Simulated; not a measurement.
# C3H6SeSi: vertical energies of changing the electron count

What does it cost to change the electron count of C3H6SeSi? Wanted for C3H6SeSi: vertical energies of changing the electron count. SMILES: [SiH3]C=C1C[Se]1.

Computed with the Python package of the program. Level of theory: r2SCAN/def2-SVPD.

## Step 1: The system

Bond lengths: Si1–C2 1.814 Å, C2–C3 1.316 Å, C3–C4 1.499 Å, C3–Se5 2.083 Å, C4–Se5 1.729 Å, Si1–H6 1.520 Å, Si1–H7 1.490 Å, Si1–H8 1.405 Å, C2–H9 1.126 Å, C4–H10 1.122 Å, C4–H11 1.126 Å. Angles (14 of 19 angles, heavy atoms first): Si1–C2–C3 118.3°, C2–C3–C4 155.4°, C2–C3–Se5 149.6°, C4–C3–Se5 54.8°, C3–C4–Se5 80.0°, C3–Se5–C4 45.1°, Si1–C2–H9 120.4°, C3–C2–H9 121.3°, C2–Si1–H6 108.4°, C2–Si1–H7 108.2°, C2–Si1–H8 111.5°, C3–C4–H10 107.6°, C3–C4–H11 109.9°, Se5–C4–H10 117.4°.

No structure file is read: the coordinates are typed or built in the script.

## Step 2: Script

The input, c3h6sesi.py:

```python
"""Vertical ionisation energy and electron affinity of C3H6SeSi."""

import dft as az

BASIS = "def2-SVPD"
XC = "r2scan"


def energy_of(molecule, charge=0, unpaired=0):
    calc = molecule.calculation().basis(gaussian=BASIS).functional(XC)
    if charge:
        calc = calc.charge(charge)
    if unpaired:
        calc = calc.spin("collinear", total=unpaired)
    report = calc.run(threads=1, backend="cpu").report
    if report["published_state_doubts"]:
        print("  doubts:", report["published_state_doubts"])
    return report["free_energy_ev"]

GEOMETRY = """
Si   -1.58010    0.03710    0.79610
C     0.04790    0.82630    0.66440
C     0.92280    0.31520   -0.17580
C     1.43220   -0.67810   -1.17670
Se    2.83610    0.31570   -0.99980
H    -2.43060    0.84830    1.76050
H    -2.25390    0.13750   -0.52860
H    -1.47170   -1.30160    1.20890
H     0.30770    1.70880    1.31380
H     0.82790   -0.55550   -2.11380
H     1.42720   -1.71070   -0.72840
"""

system = az.Crystal.molecule()
for line in GEOMETRY.strip().splitlines():
    symbol, *xyz = line.split()
    system = system.atom(symbol, [float(v) for v in xyz])

# total-energy differences at one geometry
parent = energy_of(system, 0, 0)
cation = energy_of(system, 1, 1)
print(f"E(N)   = {parent:.5f} eV")
print(f"E(N-1) = {cation:.5f} eV  (1 unpaired)")
print(f"vertical ionisation energy {cation - parent:.3f} eV")
anion = energy_of(system, -1, 1)
print(f"E(N+1) = {anion:.5f} eV  (1 unpaired)")
print(f"vertical electron affinity {parent - anion:.3f} eV" + ("" if anion < parent else " (unbound in this basis)"))
print(f"fundamental gap IP - EA = {cation + anion - 2 * parent:.3f} eV")
```

## Step 3: What the engine is handed

The package turns the script's settings into the engine's input (first run):

```yaml
crystal:
  periodic: [false, false, false]
  atoms:
    - { symbol: Si, position_ang: [-1.5801, 0.0371, 0.7961] }
    - { symbol: C, position_ang: [0.0479, 0.8263, 0.6644] }
    - { symbol: C, position_ang: [0.9228, 0.3152, -0.1758] }
    - { symbol: C, position_ang: [1.4322, -0.6781, -1.1767] }
    - { symbol: Se, position_ang: [2.8361, 0.3157, -0.9998] }
    - { symbol: H, position_ang: [-2.4306, 0.8483, 1.7605] }
    - { symbol: H, position_ang: [-2.2539, 0.1375, -0.5286] }
    - { symbol: H, position_ang: [-1.4717, -1.3016, 1.2089] }
    - { symbol: H, position_ang: [0.3077, 1.7088, 1.3138] }
    - { symbol: H, position_ang: [0.8279, -0.5555, -2.1138] }
    - { symbol: H, position_ang: [1.4272, -1.7107, -0.7284] }
basis:
  gaussian:
    orbitals: def2-SVPD
hamiltonian:
  xc: r2scan
```

## Step 4: Launch

The run is started by

```console
> python c3h6sesi.py
```

The log of the run:

```text
E(N)   = -76417.63936 eV
E(N-1) = -76409.32507 eV  (1 unpaired)
vertical ionisation energy 8.314 eV
E(N+1) = -76417.52059 eV  (1 unpaired)
vertical electron affinity -0.119 eV (unbound in this basis)
fundamental gap IP - EA = 8.433 eV
```

Wall time 1.8 min (1 thread of Arm Neoverse V2, shared host); peak memory 0.49 GiB.

## Step 5: Inputs of later runs

The engine's inputs for the other runs:

Run 2, against run 1:

```diff
@@ -19,0 +20,4 @@
+magnetization:
+  spin_polarized: true
+  initial_magnetization: 1.0
+total_charge: 1.0
```

Run 3, against run 1:

```diff
@@ -19,0 +20,4 @@
+magnetization:
+  spin_polarized: true
+  initial_magnetization: 1.0
+total_charge: -1.0
```

Lines on the test bed's own set-up are left out of the output.

## Step 6: The runs side by side

From the records of these 3 runs:

```
run               system  unpaired or total moment  energy (eV)  <S²>  SCF cycles  CPU time (s)
  1             C3H6SeSi                   not set  -76417.6394  0.00          19            12
  2  C3H6SeSi, charge +1                         1  -76409.3251  0.76          44            42
  3  C3H6SeSi, charge -1                         1  -76417.5206  0.76          52            54
```

Totals carry meaning only in balanced differences at one level of theory.

## Step 7: Outcome

| quantity | value |
| --- | --- |
| vertical ionisation energy | 8.314 eV |
| vertical electron affinity | -0.119 eV |
| runs compared | 3 |

In words: The ionisation energy is a difference of two total energies at the neutral geometry. The added electron isn't bound in this basis, so the negative affinity reflects the basis as much as the molecule. At this unrelaxed geometry removing an electron costs 8.31 eV and an added one is unbound in this basis (by 0.12 eV). Caveats:
- The geometry is a force-field or estimated start, not a minimum of this method, and the basis set is short of its limit. All parts are taken at fixed geometry, without zero-point energy. At an unrelaxed start these energies can be a whole eV from those at the minimum, and a small affinity can change sign.
- A negative electron affinity means that the anion is unbound here; its size hangs on the basis and tends to about zero as the basis grows, and so does its part in any gap built on it.
